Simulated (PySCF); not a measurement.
**GaNH4SO (SMILES [NH2][Ga]([OH])[SH]) at MP2/6-31G(d) (spherical functions)**

What is the vertical ionisation energy of GaNH4SO at MP2/6-31G* (spherical functions)? 

The calculation is run with PySCF 2.14.0.

## Step 1: The system as given

GaNH4SO: 8 atoms, total charge 0, spin state singlet. SMILES: `[NH2][Ga]([OH])[SH]`. The shape comes from GFN2-xTB, which is rough for such elements, and wasn't checked as a minimum. This is one conformer, not always the lowest.

Bond lengths: N1–Ga2 1.846 Å, Ga2–O3 1.746 Å, Ga2–S4 2.208 Å, N1–H5 1.014 Å, N1–H6 1.013 Å, O3–H7 0.954 Å, S4–H8 1.328 Å. Angles: N1–Ga2–O3 121.0°, N1–Ga2–S4 127.2°, O3–Ga2–S4 111.5°, Ga2–N1–H5 119.2°, Ga2–N1–H6 118.2°, Ga2–O3–H7 128.5°, Ga2–S4–H8 88.9°, H5–N1–H6 108.7°.

## Step 2: A single-point energy at MP2/6-31G(d) (spherical functions)

The input, job.py:

```python
from pyscf import gto, mp

mol = gto.M(
    atom=[
    ('N', (1.594220, 0.114850, 0.530180)),
    ('Ga', (-0.177570, 0.124760, 0.012410)),
    ('O', (-0.790140, -1.054370, -1.120300)),
    ('S', (-1.708970, 1.631610, 0.520490)),
    ('H', (2.084160, -0.770140, 0.601990)),
    ('H', (1.869490, 0.701930, 1.308170)),
    ('H', (-0.319460, -1.761780, -1.553990)),
    ('H', (-2.551730, 1.013130, -0.298940)),
],
    max_memory=1860,
    spin=0,
    basis='6-31g*',
    verbose=3,
)

myscf = mol.RHF()
myscf.conv_tol = 1e-10
myscf.kernel()
if not myscf.converged:
    myscf = myscf.newton().run(myscf.mo_coeff, myscf.mo_occ)

pt = mp.MP2(myscf, frozen=16).run()
energy = pt.e_tot
print('Final energy', energy)
```

Run with:

```
$ OMP_NUM_THREADS=1 python job.py
```

Log:

```text
converged SCF energy = -2452.18671650127
E(RMP2) = -2452.89014312524  E_corr = -0.703426623970338
E(SCS-RMP2) = -2452.85623319459  E_corr = -0.669516693324247
Final energy -2452.8901431252384
```

Wall time 3.3 s (1 thread of Arm Neoverse V1, shared host); peak memory 0.2 GiB.

## Step 3: The doublet cation

The input, job.py:

```python
from pyscf import gto, scf, mp

mol = gto.Mole()
mol.atom = '''
N      3.012639     0.217035     1.001895
Ga    -0.335559     0.235762     0.023452
O     -1.493148    -1.992471    -2.117060
S     -3.229485     3.083296     0.983584
H      3.938492    -1.455354     1.137596
H      3.532824     1.326455     2.472083
H     -0.603692    -3.329282    -2.936616
H     -4.822071     1.914538    -0.564915
'''
mol.spin = 1
mol.max_memory = 1860
mol.charge = 1
mol.basis = '6-31g*'
mol.unit = 'bohr'
mol.verbose = 3
mol.build()

mf = scf.UHF(mol)
mf.conv_tol = 1e-10
mf.kernel()
if not mf.converged:
    mf = mf.newton().run(mf.mo_coeff, mf.mo_occ)

pt = mp.MP2(mf, frozen=16).run()
e_final = pt.e_tot
print('Final energy', e_final)
```

Run with:

```
$ OMP_NUM_THREADS=1 python job.py
```

Log:

```text
converged SCF energy = -2451.87362056688  <S^2> = 0.75997173  2S+1 = 2.009947
E(UMP2) = -2452.53752597067  E_corr = -0.663905403790226
E(SCS-UMP2) = -2452.50607245014  E_corr = -0.6324518832631
Final energy -2452.5375259706652
```

Wall time 4.8 s (1 thread of Arm Neoverse V1, shared host); peak memory 0.21 GiB.

## Step 4: Results

At MP2/6-31G* (spherical functions), 16 core orbitals frozen:

| quantity | value |
| --- | --- |
| singlet GaNH4SO: total energy | -2452.89014 Eh |
| singlet GaNH4SO: dipole moment (Hartree–Fock density) | 2.83 D |
| singlet GaNH4SO: HOMO energy (Hartree–Fock orbitals) | -10.22 eV |
| singlet GaNH4SO: LUMO energy (Hartree–Fock orbitals) | 2.41 eV |
| singlet GaNH4SO: HOMO–LUMO gap (Hartree–Fock orbitals) | 12.62 eV |
| singlet GaNH4SO: correlation energy (16 core orbitals frozen) | -703.4 mEh |
| doublet cation: total energy | -2452.53753 Eh |
| doublet cation: HOMO energy (Hartree–Fock orbitals) (highest over α and β) | -14.70 eV |
| doublet cation: LUMO energy (Hartree–Fock orbitals) (lowest over α and β) | -6.69 eV |
| doublet cation: correlation energy (16 core orbitals frozen) | -663.9 mEh |
| doublet cation: ⟨S²⟩ of the reference determinant | 0.760 |
| vertical ionisation energy (to the doublet cation) | 9.595 eV |

Removing an electron at fixed nuclei costs 9.60 eV (926 kJ/mol). Mulliken charges (singlet GaNH4SO) of the mean-field density run from -1.03 on N1 to +0.91 on Ga2; they depend strongly on the basis.
